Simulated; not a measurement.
# ClH2InO2: molecular dynamics

Purpose: to follow the molecule's vibrations and see whether its bonds hold. The start is relaxed first. Runs: 150 steps of 1 fs under a Nosé-Hoover thermostat at 1500 K; 150 steps of 0.5 fs at constant energy, with velocities drawn for 500 K.

All numbers below are computed with an electronic-structure code (RKS PBE-D4/def2-SVP).

**1. The system as given**

Bond lengths: In1–O2 1.990 Å, O2–H3 1.010 Å, In1–Cl4 2.440 Å, In1–O5 1.990 Å, O5–H6 1.010 Å. Angles: In1–O2–H3 109.5°, O2–In1–Cl4 120.0°, O2–In1–O5 120.0°, Cl4–In1–O5 120.0°, In1–O5–H6 109.5°.

As a file:

```xyz
6

In    0.0000    0.0000    0.0000
O     0.0000    0.0000    1.9900
H    -0.9095   -0.2814    2.3271
Cl    2.1130    0.0000   -1.2200
O    -1.7233    0.0000   -0.9950
H    -2.2330   -0.8467   -0.7865
```

**2. Preparing the start**

Input file input.yaml:

```yaml
crystal:
  periodic: [false, false, false]
  atoms:
    - { symbol: In, position_ang: [0.0, 0.0, 0.0] }
    - { symbol: O, position_ang: [0.0, 0.0, 1.99] }
    - { symbol: H, position_ang: [-0.9095, -0.2814, 2.3271] }
    - { symbol: Cl, position_ang: [2.113, 0.0, -1.22] }
    - { symbol: O, position_ang: [-1.7233, 0.0, -0.995] }
    - { symbol: H, position_ang: [-2.233, -0.8467, -0.7865] }
basis:
  gaussian: { orbitals: def2-SVP }
hamiltonian:
  xc: pbe
  dispersion: d4
relax:
  f_tol: 0.02
  max_steps: 40
```

Started as:

```
$ dft run input.yaml --threads 1 --pin off --max-ram 2048MiB --backend cpu --events-out ev --progress --plain --runs-dir out
```

Output (excerpt; [...] marks lines left out):

```text
Warning: RAYON_NUM_THREADS=1 ignored (pool sized by the plan → 1); use --threads N
[...]
Functional definition: PBE
[...]
913 factors; their error is unknown
[...]
mean field -21808.08883660 eV, -801.4324826915 hartree, gradient 4.1e-5 eV, S^2 0.000000; 0 other end points of the search recorded, 0 dependent functions left out
[...]
reference -21808.08888425 eV, -801.4324844426 hartree; 28, 28 occupied and 54, 54 virtual orbitals, 913 factors
relax step   1: F+E_penalty+E_count = -21808.19963383 eV  Δ(F+E_penalty+E_count) = +0.000e0 eV  max|allowed force component| = 1.234e0 eV/Å  Δτ_max = 0.0000 Å  (27 SCF iters, accepted)
[...]
relax step   5: F+E_penalty+E_count = -21808.38118427 eV  Δ(F+E_penalty+E_count) = -2.891e-3 eV  max|allowed force component| = 1.961e-1 eV/Å  Δτ_max = 0.0262 Å  (28 SCF iters, accepted)
[...]
relax step   9: F+E_penalty+E_count = -21808.28657639 eV  Δ(F+E_penalty+E_count) = +9.706e-2 eV  max|allowed force component| = 1.972e0 eV/Å  Δτ_max = 0.1952 Å  (34 SCF iters, rejected (line search))
[...]
relax step  13: F+E_penalty+E_count = -21808.39229378 eV  Δ(F+E_penalty+E_count) = -5.119e-4 eV  max|allowed force component| = 2.860e-3 eV/Å  Δτ_max = 0.0294 Å  (28 SCF iters, accepted)
[...]
relax step  15: F+E_penalty+E_count = -21808.39234069 eV  Δ(F+E_penalty+E_count) = -4.691e-5 eV  max|allowed force component| = 4.809e-2 eV/Å  Δτ_max = 0.0208 Å  (26 SCF iters, accepted)
[...]
relax step  16: F+E_penalty+E_count = -21808.39235641 eV  Δ(F+E_penalty+E_count) = -1.572e-5 eV  max|allowed force component| = 1.061e-2 eV/Å  Δτ_max = 0.0046 Å  (29 SCF iters, accepted)
913 factors; their error is unknown
[...]
mean field -21808.28028281 eV, -801.4395182099 hartree, gradient 1.9e-5 eV, S^2 0.000000; 1 other end points of the search recorded, 0 dependent functions left out
[...]
reference -21808.28032895 eV, -801.4395199057 hartree; 28, 28 occupied and 54, 54 virtual orbitals, 913 factors
Total energy: -21808.39240256 eV, -801.4436385347 hartree
Atom 0 at    -0.000680    -0.125705    -0.023450 Å, force    -0.008170     0.009571     0.003050 eV/Å
Atom 1 at     0.055264    -0.087590     1.992842 Å, force     0.010610    -0.002042     0.003376 eV/Å
Atom 2 at    -0.845462    -0.221379     2.349670 Å, force    -0.005669    -0.001064    -0.002599 eV/Å
Atom 3 at     2.053373     0.177053    -1.113499 Å, force     0.000498    -0.002967    -0.000076 eV/Å
Atom 4 at    -1.606512    -0.377005    -1.218553 Å, force     0.003369    -0.003275    -0.009320 eV/Å
Atom 5 at    -2.408783    -0.493475    -0.671410 Å, force    -0.000638    -0.000222     0.005569 eV/Å
Dipole moment:    -0.670682    -0.102470     0.356300 e Å
```

Wall time 16 s (1 thread of AMD EPYC 9R45 (Zen 5), shared host); peak memory 0.14 GiB.

The steps of the relaxation:

| step | energy from step 1 (eV) | largest force component (eV/Å) |
| --- | --- | --- |
| 1 | 0.0000 | 1.2338 |
| 2 | -0.0418 | 2.5371 |
| 3 | -0.1367 | 1.2804 |
| 4 | -0.1787 | 0.1999 |
| 5 | -0.1816 | 0.1961 |
| 6 | -0.1831 | 0.2976 |
| 7 | -0.1833 | 0.3135 |
| 8 | -0.1840 | 0.3430 |
| 9x | -0.0869 | 1.9719 |
| 10 | -0.1920 | 0.0176 |
| 11x | -0.1592 | 1.0112 |
| 12 | -0.1921 | 0.0205 |
| 13 | -0.1927 | 0.0029 |
| 14x | -0.1920 | 0.1528 |
| 15 | -0.1927 | 0.0481 |
| 16 | -0.1927 | 0.0106 |

Step 1 is the start. 3 steps were tried and not accepted (marked x).

After: Bond lengths: In1–O2 2.017 Å, O2–H3 0.978 Å, In1–Cl4 2.345 Å, In1–O5 2.017 Å, O5–H6 0.978 Å. Angles: In1–O2–H3 109.7°, O2–In1–Cl4 116.0°, O2–In1–O5 128.1°, Cl4–In1–O5 116.0°, In1–O5–H6 109.7°.

**3. Run 1**

150 steps of 1 fs under a Nosé-Hoover thermostat at 1500 K, from the relaxed start.

Input file input.yaml:

```yaml
crystal:
  periodic: [false, false, false]
  atoms:
    - { symbol: In, position_ang: [-0.00068, -0.125705, -0.02345] }
    - { symbol: O, position_ang: [0.055264, -0.08759, 1.992842] }
    - { symbol: H, position_ang: [-0.845462, -0.221379, 2.34967] }
    - { symbol: Cl, position_ang: [2.053373, 0.177053, -1.113499] }
    - { symbol: O, position_ang: [-1.606512, -0.377005, -1.218553] }
    - { symbol: H, position_ang: [-2.408783, -0.493475, -0.67141] }
basis:
  gaussian: { orbitals: def2-SVP }
hamiltonian:
  xc: pbe
  dispersion: d4
md:
  timestep: 1.0
  n_steps: 150
  ensemble: nvt_nose_hoover
  temperature: 1500.0
  initial_velocities: maxwell_boltzmann
  seed: 362269
```

Started as:

```
$ dft run input.yaml --threads 1 --pin off --max-ram 2048MiB --backend cpu --events-out ev --progress --plain --runs-dir out
```

Output (excerpt; [...] marks lines left out):

```text
Warning: RAYON_NUM_THREADS=1 ignored (pool sized by the plan → 1); use --threads N
[...]
Functional definition: PBE
[...]
913 factors; their error is unknown
[...]
mean field -21808.28028250 eV, -801.4395181984 hartree, gradient 5.7e-5 eV, S^2 0.000000; 0 other end points of the search recorded, 0 dependent functions left out
[...]
reference -21808.28032863 eV, -801.4395198939 hartree; 28, 28 occupied and 54, 54 virtual orbitals, 913 factors
md step     0: t =     0.00 fs  T =  1500.0 K  F+E_penalty+E_count = -21808.39235610 eV  E_kin = 0.775560 eV  conserved = -21807.61679610 eV  (26 SCF iters)
[...]
md step    19: t =    19.00 fs  T =  1097.5 K  F+E_penalty+E_count = -21808.17751383 eV  E_kin = 0.567462 eV  conserved = -21807.61435320 eV  (29 SCF iters, 3 dispersion substeps)
[...]
md step    38: t =    38.00 fs  T =  1161.6 K  F+E_penalty+E_count = -21808.18158134 eV  E_kin = 0.600582 eV  conserved = -21807.60370303 eV  (28 SCF iters, 3 dispersion substeps)
[...]
md step    57: t =    57.00 fs  T =  1192.8 K  F+E_penalty+E_count = -21808.16291833 eV  E_kin = 0.616725 eV  conserved = -21807.60194947 eV  (30 SCF iters, 3 dispersion substeps)
[...]
md step    74: t =    74.00 fs  T =   773.6 K  F+E_penalty+E_count = -21807.92506813 eV  E_kin = 0.399963 eV  conserved = -21807.61442316 eV  (28 SCF iters, 3 dispersion substeps)
md step    75: t =    75.00 fs  T =   694.2 K  F+E_penalty+E_count = -21807.86785618 eV  E_kin = 0.358916 eV  conserved = -21807.60058060 eV  (28 SCF iters, 3 dispersion substeps)
```

**4. The output, continued: dynamics from the start**

The log, continued (excerpt; [...] marks lines left out):

```text
md step    76: t =    76.00 fs  T =   748.4 K  F+E_penalty+E_count = -21807.89667277 eV  E_kin = 0.386941 eV  conserved = -21807.60371017 eV  (29 SCF iters, 3 dispersion substeps)
[...]
md step    94: t =    94.00 fs  T =  1101.7 K  F+E_penalty+E_count = -21808.01153131 eV  E_kin = 0.569619 eV  conserved = -21807.59770991 eV  (29 SCF iters, 3 dispersion substeps)
[...]
md step   112: t =   112.00 fs  T =  1351.2 K  F+E_penalty+E_count = -21808.04103096 eV  E_kin = 0.698650 eV  conserved = -21807.60158137 eV  (30 SCF iters, 3 dispersion substeps)
[...]
md step   130: t =   130.00 fs  T =  1838.8 K  F+E_penalty+E_count = -21808.15822550 eV  E_kin = 0.950732 eV  conserved = -21807.61499030 eV  (29 SCF iters, 5 dispersion substeps)
[...]
md step   149: t =   149.00 fs  T =  2242.1 K  F+E_penalty+E_count = -21808.17528712 eV  E_kin = 1.159242 eV  conserved = -21807.61427813 eV  (30 SCF iters, 5 dispersion substeps)
[...]
md step   150: t =   150.00 fs  T =  2099.0 K  F+E_penalty+E_count = -21808.07675903 eV  E_kin = 1.085267 eV  conserved = -21807.59980751 eV  (28 SCF iters, 5 dispersion substeps)
Total energy: -21808.07680696 eV, -801.4320406104 hartree
Atom 0 at     0.000422    -0.081445    -0.008864 Å, force     0.743329    -0.350525    -0.087391 eV/Å
Atom 1 at    -0.019815    -0.053413     2.068131 Å, force     0.456734     0.204662    -1.331597 eV/Å
Atom 2 at    -0.957862    -0.281458     2.101053 Å, force    -0.824236    -0.229781     0.766684 eV/Å
Atom 3 at     2.078863     0.063531    -1.176153 Å, force    -0.353001     0.016914     0.269282 eV/Å
Atom 4 at    -1.604217    -0.513774    -1.230647 Å, force     2.211322    -1.453349    -0.265601 eV/Å
Atom 5 at    -2.163134     0.145797    -0.883887 Å, force    -2.234147     1.812079     0.648623 eV/Å
Dipole moment:    -0.601980     0.180227     0.246644 e Å
```

Run time: 2.3 min. Hardware: 1 thread of AMD EPYC 9R45 (Zen 5), shared host; peak memory 0.14 GiB.

**5. Frames and traces**

One step in 8; energies are changes from step 0:

| time (fs) | T (K) | potential energy change (meV/atom) | conserved energy change (meV/atom) |
| --- | --- | --- | --- |
| 0.0 | 1500 | 0.0 | 0.00 |
| 8.0 | 982 | 46.0 | 1.29 |
| 16.0 | 771 | 65.6 | 2.29 |
| 24.0 | 894 | 55.6 | 2.02 |
| 32.0 | 1037 | 43.2 | 0.78 |
| 40.0 | 1240 | 27.0 | 0.28 |
| 48.0 | 881 | 62.7 | 3.04 |
| 56.0 | 1288 | 27.6 | 0.37 |
| 64.0 | 909 | 63.4 | 0.59 |
| 72.0 | 542 | 98.7 | 1.93 |
| 80.0 | 616 | 96.0 | 2.41 |
| 88.0 | 863 | 78.3 | 1.69 |
| 96.0 | 1266 | 48.2 | 0.26 |
| 104.0 | 1171 | 65.9 | 2.50 |
| 112.0 | 1351 | 58.6 | 2.54 |
| 120.0 | 1678 | 38.6 | 0.37 |
| 128.0 | 1397 | 76.3 | 2.63 |
| 136.0 | 1511 | 79.9 | 3.18 |
| 144.0 | 2150 | 37.3 | 1.68 |
| 150.0 | 2099 | 52.6 | 2.83 |

time (fs), T (K) and a bar:
```
      0.0       1500 ################
      7.0        906 ######
     13.0        977 #######
     20.0        999 ########
     26.0        909 ######
     33.0        888 ######
     39.0       1162 ##########
     46.0       1034 ########
     52.0        890 ######
     59.0       1243 ############
     65.0        866 #####
     72.0        542 
     78.0        843 #####
     85.0        774 ####
     91.0        965 #######
     98.0        978 #######
    104.0       1171 ###########
    111.0       1405 ###############
    117.0       1251 ############
    124.0       1703 ####################
    130.0       1839 ######################
    137.0       1571 #################
    143.0       2316 ##############################
    150.0       2099 ##########################
```

Maxima of the velocity power spectrum (cm⁻¹, relative height; resolution about 440 cm⁻¹): 390 (100), 830 (25).

(Part 1 of 2 ends here.)
